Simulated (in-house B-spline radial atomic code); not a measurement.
# Ra⁶⁺: excited configurations

Aim: the energies of several excited configurations of Ra⁶⁺ above a reference configuration, each from its own self-consistent run.

The numbers are computed with in-house B-spline radial atomic code version 1 (scalar-relativistic (spin-free one-electron X2C) PBE0, spin-polarised, spherical density, exact exchange averaged over the configuration, Fermi nucleus, basis-set limit), except any that are marked as measured or tabulated.

## Step 1: The system

```
element       : radium (Z = 88)
charge        : +6
electrons     : 82
configuration : [Xe] 4f14 5d10 6s2 6p2
Hamiltonian   : scalar-relativistic (X2C)
nucleus       : Fermi, rms radius 5.721 fm
```

The outer shells:

[Xe] 4f14 5d10 6s2 6p2
```
[Xe] core
4f [↑↓][↑↓][↑↓][↑↓][↑↓][↑↓][↑↓]
5d [↑↓][↑↓][↑↓][↑↓][↑↓]
6s [↑↓]
6p [↑ ][↑ ][  ]
```

Where spins are not typed, each open shell is filled with up spins first.

Settings, as recorded:

```ini
Z = 88
electrons = 82.0
configuration = [Xe] 4f14 5d10 6s2 6p2
hamiltonian = x2c
method = pbe0
spin_polarised = True
nucleus = fermi
rms_radius = 5.7211
mass_number = 226
atomic_mass = 226.025408186
speed_of_light = 137.035999084
exact_exchange = averaged over the configuration
```

The reference is known from an earlier run: -24973.355811 hartree in all. Up to eight levels, counted from the top:

```csv
orbital,occupation,energy (eV),<r> (bohr)
5s down,1,-314.16,0.7333
5p up,3,-231.97,0.8224
5p down,3,-231.60,0.8218
5d up,5,-136.92,0.9860
5d down,5,-136.42,0.9809
6s up,1,-97.703,1.584
6s down,1,-94.745,1.576
6p up,2,-75.718,1.834
```

## Step 2: Run with [Xe] 4f13 5d10 5f1 6s2 6p2

The settings differ from step 1 so:

```diff
@@ -2,3 +2,3 @@
 electrons = 82.0
-configuration = [Xe] 4f14 5d10 6s2 6p2
+configuration = [Xe] 4f13 5d10 5f1 6s2 6p2
 hamiltonian = x2c
```

Launch:

```sh
> python run_scf.py task.json out
```

task.json lists these runs, among others, and the program works through them in turn.

The program writes no log. Results of the run, from its result record (rounded, main fields):

```text
{
  "status": "converged",
  "scf [iteration, energy, orbital gradient]": [
    [1, -24950.3513747, 1.17],
    [2, -24958.9639097, 0.426],
    [3, -24962.4126965, 0.0947],
    [4, -24962.5740426, 0.0316],
    [5, -24962.5884774, 0.0113],
    [6, -24962.5906494, 0.00187],
    [7, -24962.590713, 0.000515],
    [8, -24962.5907172, 2.24e-05],
    [9, -24962.5907173, 8.76e-07]
  ],
  "energy [hartree]": {"total": -24962.5907173, "kinetic": 29916.2262233, "nuclear": -63629.0055522, "coulomb": 9193.78512969, "exact_exchange": -108.926061353, "xc": -334.670456705},
  "orbitals [hartree, bohr; first row names the columns]": [
    ["name", "occ", "eps", "<r>"],
    ["1s up", 1.0, -3821.8645, 0.01365],
    ["1s down", 1.0, -3821.8604, 0.01365],
    ["2s up", 1.0, -706.57898, 0.060223],
    ["2s down", 1.0, -706.57517, 0.060223],
    ["2p up", 3.0, -600.08817, 0.055624],
    ["2p down", 3.0, -600.08289, 0.055624],
    ["3s up", 1.0, -178.71287, 0.15715],
    ["3s down", 1.0, -178.65966, 0.15713],
    ["3p up", 3.0, -148.52467, 0.15997],
    ["3p down", 3.0, -148.4662, 0.15993],
    ["3d up", 5.0, -118.66133, 0.14624],
    ["3d down", 5.0, -118.60918, 0.14619],
    ["4s up", 1.0, -46.73265, 0.34284],
    ["4s down", 1.0, -46.649412, 0.34291],
    ["4p up", 3.0, -36.707346, 0.36568],
    ["4p down", 3.0, -36.6248, 0.36579],
    ["4d up", 5.0, -25.466364, 0.38166],
    ["4d down", 5.0, -25.377154, 0.38184],
    ["5s up", 1.0, -11.960315, 0.72502],
    ["5s down", 1.0, -11.914878, 0.72531],
    ["5p up", 3.0, -8.8627072, 0.81085],
    ["5p down", 3.0, -8.8171042, 0.81029],
    ["4f up", 7.0, -13.584521, 0.38252],
    ["4f down", 6.0, -13.507321, 0.38289],
    ["5d up", 5.0, -5.2900944, 0.96415],
    ["5d down", 5.0, -5.2356618, 0.95921],
    ["5f up", 1.0, -2.2020546, 1.4502],
    ["6s up", 1.0, -3.6926715, 1.5568],
    ["6s down", 1.0, -3.5529619, 1.552],
    ["6p up", 2.0, -2.8583621, 1.7987]
  ],
  "sum_r [bohr^k]": {"-1": 758.0055, "1": 38.97716, "2": 36.69305},
  "energy_minus_base [hartree]": 10.7650933
}
```

Run time: 0.6 s. Hardware: 1 thread, shared host.

energy_minus_base is the energy less that of the reference run.

## Step 3: Run with [Xe] 4f13 5d10 6s2 6p2 6f1

The settings differ from step 2 so:

```diff
@@ -2,3 +2,3 @@
 electrons = 82.0
-configuration = [Xe] 4f13 5d10 5f1 6s2 6p2
+configuration = [Xe] 4f13 5d10 6s2 6p2 6f1
 hamiltonian = x2c
```

Results of the run:

```text
{
  "status": "converged",
  "scf [iteration, energy, orbital gradient]": [
    [1, -24949.496772, 1.17],
    [2, -24958.584151, 0.4],
    [3, -24961.3312909, 0.098],
    [4, -24961.4681669, 0.0314],
    [5, -24961.4821988, 0.0107],
    [6, -24961.4838056, 0.00171],
    [7, -24961.4838617, 0.000404],
    [8, -24961.4838636, 1.15e-05],
    [9, -24961.4838636, 7.31e-07]
  ],
  "energy [hartree]": {"total": -24961.4838636, "kinetic": 29915.431765, "nuclear": -63602.3510711, "coulomb": 9168.60571642, "exact_exchange": -108.858561425, "xc": -334.311712472},
  "orbitals [hartree, bohr; first row names the columns]": [
    ["name", "occ", "eps", "<r>"],
    ["1s up", 1.0, -3822.1705, 0.01365],
    ["1s down", 1.0, -3822.166, 0.01365],
    ["2s up", 1.0, -706.89248, 0.060224],
    ["2s down", 1.0, -706.88844, 0.060223],
    ["2p up", 3.0, -600.40101, 0.055625],
    ["2p down", 3.0, -600.39537, 0.055624],
    ["3s up", 1.0, -179.03419, 0.15715],
    ["3s down", 1.0, -178.98329, 0.15713],
    ["3p up", 3.0, -148.84571, 0.15997],
    ["3p down", 3.0, -148.78966, 0.15994],
    ["3d up", 5.0, -118.98193, 0.14624],
    ["3d down", 5.0, -118.93197, 0.1462],
    ["4s up", 1.0, -47.050748, 0.34283],
    ["4s down", 1.0, -46.968777, 0.34289],
    ["4p up", 3.0, -37.02485, 0.36566],
    ["4p down", 3.0, -36.943285, 0.36577],
    ["4d up", 5.0, -25.783416, 0.38164],
    ["4d down", 5.0, -25.69538, 0.38181],
    ["5s up", 1.0, -12.266589, 0.72415],
    ["5s down", 1.0, -12.229362, 0.72487],
    ["5p up", 3.0, -9.1607366, 0.80895],
    ["5p down", 3.0, -9.1277155, 0.80912],
    ["4f up", 7.0, -13.901204, 0.38244],
    ["4f down", 6.0, -13.82683, 0.38281],
    ["5d up", 5.0, -5.5680382, 0.95757],
    ["5d down", 5.0, -5.5346564, 0.95427],
    ["6s up", 1.0, -3.897345, 1.5347],
    ["6s down", 1.0, -3.7779343, 1.527],
    ["6p up", 2.0, -3.0339567, 1.7655],
    ["6f up", 1.0, -1.209907, 3.288]
  ],
  "sum_r [bohr^k]": {"-1": 757.7033, "1": 40.63211, "2": 45.83913},
  "energy_minus_base [hartree]": 11.871947
}
```

It took 0.6 s on 1 thread, shared host.

## Step 4: [Kr] 4d9 4f14 5s2 5p6 5d10 6s2 6p2 7d1

The settings differ from step 3 so:

```diff
@@ -2,3 +2,3 @@
 electrons = 82.0
-configuration = [Xe] 4f13 5d10 6s2 6p2 6f1
+configuration = [Kr] 4d9 4f14 5s2 5p6 5d10 6s2 6p2 7d1
 hamiltonian = x2c
```

Results of the run:

```text
{
  "status": "converged",
  "scf [iteration, energy, orbital gradient]": [
    [1, -24937.7004533, 1.17],
    [2, -24946.7034518, 0.417],
    [3, -24949.3671729, 0.0964],
    [4, -24949.5016408, 0.0339],
    [5, -24949.5162382, 0.011],
    [6, -24949.517833, 0.00179],
    [7, -24949.5178841, 0.000448],
    [8, -24949.5178866, 1.47e-05],
    [9, -24949.5178866, 9.23e-07],
    [10, -24949.5178866, 4.57e-08]
  ],
  "energy [hartree]": {"total": -24949.5178866, "kinetic": 29902.2672449, "nuclear": -63569.5317429, "coulomb": 9160.41889363, "exact_exchange": -108.598212486, "xc": -334.074069733},
  "orbitals [hartree, bohr; first row names the columns]": [
    ["name", "occ", "eps", "<r>"],
    ["1s up", 1.0, -3822.5498, 0.01365],
    ["1s down", 1.0, -3822.5442, 0.01365],
    ["2s up", 1.0, -707.22327, 0.060218],
    ["2s down", 1.0, -707.17391, 0.060216],
    ["2p up", 3.0, -600.74166, 0.055618],
    ["2p down", 3.0, -600.69378, 0.055616],
    ["3s up", 1.0, -179.09522, 0.15711],
    ["3s down", 1.0, -179.07129, 0.1571],
    ["3p up", 3.0, -148.90741, 0.15991],
    ["3p down", 3.0, -148.87982, 0.1599],
    ["3d up", 5.0, -119.079, 0.14615],
    ["3d down", 5.0, -119.03257, 0.1462],
    ["4s up", 1.0, -47.118888, 0.34289],
    ["4s down", 1.0, -47.001533, 0.34292],
    ["4p up", 3.0, -37.097933, 0.36571],
    ["4p down", 3.0, -36.969543, 0.36583],
    ["4d up", 5.0, -25.859328, 0.38167],
    ["4d down", 4.0, -25.769618, 0.38239],
    ["4f up", 7.0, -13.947307, 0.38285],
    ["4f down", 7.0, -13.859524, 0.38305],
    ["5s up", 1.0, -12.331043, 0.72384],
    ["5s down", 1.0, -12.294275, 0.72472],
    ["5p up", 3.0, -9.2225996, 0.80849],
    ["5p down", 3.0, -9.1911224, 0.8088],
    ["5d up", 5.0, -5.6262847, 0.95683],
    ["5d down", 5.0, -5.5941098, 0.95301],
    ["6s up", 1.0, -3.9510652, 1.5312],
    ["6s down", 1.0, -3.8289712, 1.5247],
    ["6p up", 2.0, -3.0832062, 1.7556],
    ["7d up", 1.0, -1.1639372, 4.0471]
  ],
  "sum_r [bohr^k]": {"-1": 757.3318, "1": 41.36024, "2": 51.67909},
  "energy_minus_base [hartree]": 23.837924
}
```

Run time: 0.73 s. Hardware: 1 thread, shared host.

## Step 5: [Xe] 4f13 5d10 6s2 6p2 7f1

The settings differ from step 4 so:

```diff
@@ -2,3 +2,3 @@
 electrons = 82.0
-configuration = [Kr] 4d9 4f14 5s2 5p6 5d10 6s2 6p2 7d1
+configuration = [Xe] 4f13 5d10 6s2 6p2 7f1
 hamiltonian = x2c
```

Results of the run:

```text
{
  "status": "converged",
  "scf [iteration, energy, orbital gradient]": [
    [1, -24949.0634575, 1.17],
    [2, -24958.2813094, 0.397],
    [3, -24960.8979725, 0.0987],
    [4, -24961.0345499, 0.033],
    [5, -24961.0495774, 0.0109],
    [6, -24961.0511198, 0.00176],
    [7, -24961.0511784, 0.000406],
    [8, -24961.0511802, 1.17e-05],
    [9, -24961.0511802, 1.35e-06],
    [10, -24961.0511802, 2.59e-07]
  ],
  "energy [hartree]": {"total": -24961.0511802, "kinetic": 29915.0479212, "nuclear": -63591.8923619, "coulomb": 9158.88563823, "exact_exchange": -108.851793989, "xc": -334.240583704},
  "orbitals [hartree, bohr; first row names the columns]": [
    ["name", "occ", "eps", "<r>"],
    ["1s up", 1.0, -3822.2898, 0.01365],
    ["1s down", 1.0, -3822.2853, 0.01365],
    ["2s up", 1.0, -707.01315, 0.060224],
    ["2s down", 1.0, -707.00909, 0.060223],
    ["2p up", 3.0, -600.52156, 0.055625],
    ["2p down", 3.0, -600.51588, 0.055624],
    ["3s up", 1.0, -179.15602, 0.15715],
    ["3s down", 1.0, -179.10555, 0.15713],
    ["3p up", 3.0, -148.96748, 0.15997],
    ["3p down", 3.0, -148.91189, 0.15994],
    ["3d up", 5.0, -119.10365, 0.14624],
    ["3d down", 5.0, -119.05412, 0.1462],
    ["4s up", 1.0, -47.171634, 0.34283],
    ["4s down", 1.0, -47.089898, 0.34289],
    ["4p up", 3.0, -37.145592, 0.36566],
    ["4p down", 3.0, -37.064215, 0.36577],
    ["4d up", 5.0, -25.904031, 0.38163],
    ["4d down", 5.0, -25.816235, 0.38181],
    ["5s up", 1.0, -12.384483, 0.72401],
    ["5s down", 1.0, -12.348712, 0.72477],
    ["5p up", 3.0, -9.277292, 0.80869],
    ["5p down", 3.0, -9.2462194, 0.80891],
    ["4f up", 7.0, -14.021747, 0.38242],
    ["4f down", 6.0, -13.947908, 0.38279],
    ["5d up", 5.0, -5.6821189, 0.95691],
    ["5d down", 5.0, -5.6512131, 0.95358],
    ["6s up", 1.0, -4.0036403, 1.5309],
    ["6s down", 1.0, -3.8850457, 1.5236],
    ["6p up", 2.0, -3.1348398, 1.7559],
    ["7f up", 1.0, -0.81502682, 5.399]
  ],
  "sum_r [bohr^k]": {"-1": 757.5846, "1": 42.70787, "2": 66.32361},
  "energy_minus_base [hartree]": 12.3046304
}
```

It took 0.68 s on 1 thread, shared host.

## Step 6: Configuration [Xe] 4f14 5d9 6s2 6p2 7d1

The settings differ from step 5 so:

```diff
@@ -2,3 +2,3 @@
 electrons = 82.0
-configuration = [Xe] 4f13 5d10 6s2 6p2 7f1
+configuration = [Xe] 4f14 5d9 6s2 6p2 7d1
 hamiltonian = x2c
```

Results of the run:

```text
{
  "status": "converged",
  "scf [iteration, energy, orbital gradient]": [
    [1, -24959.9199074, 1.17],
    [2, -24967.6904548, 0.308],
    [3, -24969.1915732, 0.0843],
    [4, -24969.2920028, 0.0294],
    [5, -24969.3043118, 0.00966],
    [6, -24969.3055794, 0.00111],
    [7, -24969.3055962, 0.000494],
    [8, -24969.3055995, 1.3e-05],
    [9, -24969.3055995, 9.66e-07],
    [10, -24969.3055995, 4.33e-08]
  ],
  "energy [hartree]": {"total": -24969.3055995, "kinetic": 29921.379381, "nuclear": -63655.012167, "coulomb": 9208.748029, "exact_exchange": -109.32498801, "xc": -335.095854495},
  "orbitals [hartree, bohr; first row names the columns]": [
    ["name", "occ", "eps", "<r>"],
    ["1s up", 1.0, -3821.5584, 0.01365],
    ["1s down", 1.0, -3821.5539, 0.01365],
    ["2s up", 1.0, -706.21987, 0.06022],
    ["2s down", 1.0, -706.20922, 0.06022],
    ["2p up", 3.0, -599.73529, 0.05562],
    ["2p down", 3.0, -599.72346, 0.05562],
    ["3s up", 1.0, -178.23945, 0.15714],
    ["3s down", 1.0, -178.23276, 0.15714],
    ["3p up", 3.0, -148.0523, 0.15996],
    ["3p down", 3.0, -148.04425, 0.15996],
    ["3d up", 5.0, -118.19867, 0.14622],
    ["3d down", 5.0, -118.18874, 0.14622],
    ["4s up", 1.0, -46.410265, 0.34369],
    ["4s down", 1.0, -46.395524, 0.34371],
    ["4p up", 3.0, -36.422344, 0.36697],
    ["4p down", 3.0, -36.407367, 0.36697],
    ["4d up", 5.0, -25.207199, 0.38383],
    ["4d down", 5.0, -25.19088, 0.38388],
    ["5s up", 1.0, -12.110382, 0.73082],
    ["5s down", 1.0, -12.048057, 0.73037],
    ["5p up", 3.0, -9.0570349, 0.81762],
    ["5p down", 3.0, -8.984009, 0.81675],
    ["4f up", 7.0, -13.30715, 0.38726],
    ["4f down", 7.0, -13.293041, 0.38701],
    ["5d up", 5.0, -5.5219189, 0.97115],
    ["5d down", 4.0, -5.4596424, 0.96732],
    ["6s up", 1.0, -3.9227944, 1.5416],
    ["6s down", 1.0, -3.7877488, 1.5382],
    ["6p up", 2.0, -3.061651, 1.7677],
    ["7d up", 1.0, -1.1579963, 4.0697]
  ],
  "sum_r [bohr^k]": {"-1": 758.2993, "1": 41.13953, "2": 51.67457},
  "energy_minus_base [hartree]": 4.05021107
}
```

Wall time 0.71 s (1 thread, shared host).

## Step 7: Configuration [Xe] 4f14 5d10 6s1 6p2 6d1

The settings differ from step 6 so:

```diff
@@ -2,3 +2,3 @@
 electrons = 82.0
-configuration = [Xe] 4f14 5d9 6s2 6p2 7d1
+configuration = [Xe] 4f14 5d10 6s1 6p2 6d1
 hamiltonian = x2c
```

Results of the run:

```text
{
  "status": "converged",
  "scf [iteration, energy, orbital gradient]": [
    [1, -24962.8789611, 1.17],
    [2, -24970.0761706, 0.32],
    [3, -24971.659734, 0.0859],
    [4, -24971.7632765, 0.0274],
    [5, -24971.7754492, 0.00941],
    [6, -24971.7768176, 0.00107],
    [7, -24971.7768327, 0.000486],
    [8, -24971.7768367, 2.01e-05],
    [9, -24971.7768367, 1e-06],
    [10, -24971.7768367, 2.76e-08]
  ],
  "energy [hartree]": {"total": -24971.7768367, "kinetic": 29922.1717216, "nuclear": -63690.6945301, "coulomb": 9241.97979336, "exact_exchange": -109.62269035, "xc": -335.611131154},
  "orbitals [hartree, bohr; first row names the columns]": [
    ["name", "occ", "eps", "<r>"],
    ["1s up", 1.0, -3821.1276, 0.01365],
    ["1s down", 1.0, -3821.1185, 0.01365],
    ["2s up", 1.0, -705.76459, 0.06022],
    ["2s down", 1.0, -705.75835, 0.06022],
    ["2p up", 3.0, -599.2801, 0.05562],
    ["2p down", 3.0, -599.27371, 0.055621],
    ["3s up", 1.0, -177.79836, 0.15714],
    ["3s down", 1.0, -177.79134, 0.15715],
    ["3p up", 3.0, -147.61128, 0.15996],
    ["3p down", 3.0, -147.60488, 0.15996],
    ["3d up", 5.0, -117.75391, 0.14623],
    ["3d down", 5.0, -117.74882, 0.14623],
    ["4s up", 1.0, -45.981226, 0.34374],
    ["4s down", 1.0, -45.968813, 0.34376],
    ["4p up", 3.0, -35.995127, 0.36703],
    ["4p down", 3.0, -35.984303, 0.36701],
    ["4d up", 5.0, -24.780684, 0.38393],
    ["4d down", 5.0, -24.771064, 0.38388],
    ["5s up", 1.0, -11.713256, 0.73287],
    ["5s down", 1.0, -11.680505, 0.73335],
    ["5p up", 3.0, -8.6777952, 0.82182],
    ["5p down", 3.0, -8.6480648, 0.82021],
    ["4f up", 7.0, -12.881729, 0.38753],
    ["4f down", 7.0, -12.872937, 0.38742],
    ["5d up", 5.0, -5.1801316, 0.98374],
    ["5d down", 5.0, -5.1386689, 0.9752],
    ["6s up", 1.0, -3.7135058, 1.5742],
    ["6p up", 2.0, -2.8942702, 1.8148],
    ["6d up", 1.0, -1.9531436, 2.2894]
  ],
  "sum_r [bohr^k]": {"-1": 758.6965, "1": 39.05127, "2": 38.38658},
  "energy_minus_base [hartree]": 1.5789739
}
```

Run time: 0.63 s. Hardware: 1 thread, shared host.

## Step 8: The excitation energies

| net move | configuration | 2|M_S|+1 | energy above the reference (eV) | largest <r> (bohr) |
| --- | --- | --- | --- | --- |
| 6s → 6d | [Xe] 4f14 5d10 6s1 6p2 6d1 | 5 | 42.966 | 2.29 |
| 5d → 7d | [Xe] 4f14 5d9 6s2 6p2 7d1 | 5 | 110.21 | 4.07 |
| 4f → 5f | [Xe] 4f13 5d10 5f1 6s2 6p2 | 5 | 292.93 | 1.80 |
| 4f → 6f | [Xe] 4f13 5d10 6s2 6p2 6f1 | 5 | 323.05 | 3.29 |
| 4f → 7f | [Xe] 4f13 5d10 6s2 6p2 7f1 | 5 | 334.83 | 5.40 |
| 4d → 7d | [Kr] 4d9 4f14 5s2 5p6 5d10 6s2 6p2 7d1 | 5 | 648.66 | 4.05 |

**Reading.** At the bottom stands 6s → 6d (42.966 eV), at the top 4d → 7d (648.66 eV). 4 of them lie more than 60 % above minus the reference's highest level (75.718 eV), in the range where a state can decay by emitting an electron. The reference has 2|M_S|+1 = 3; 6 of the configurations differ from it in spin. These are spherical averages at the typed spins, not spectroscopic levels.
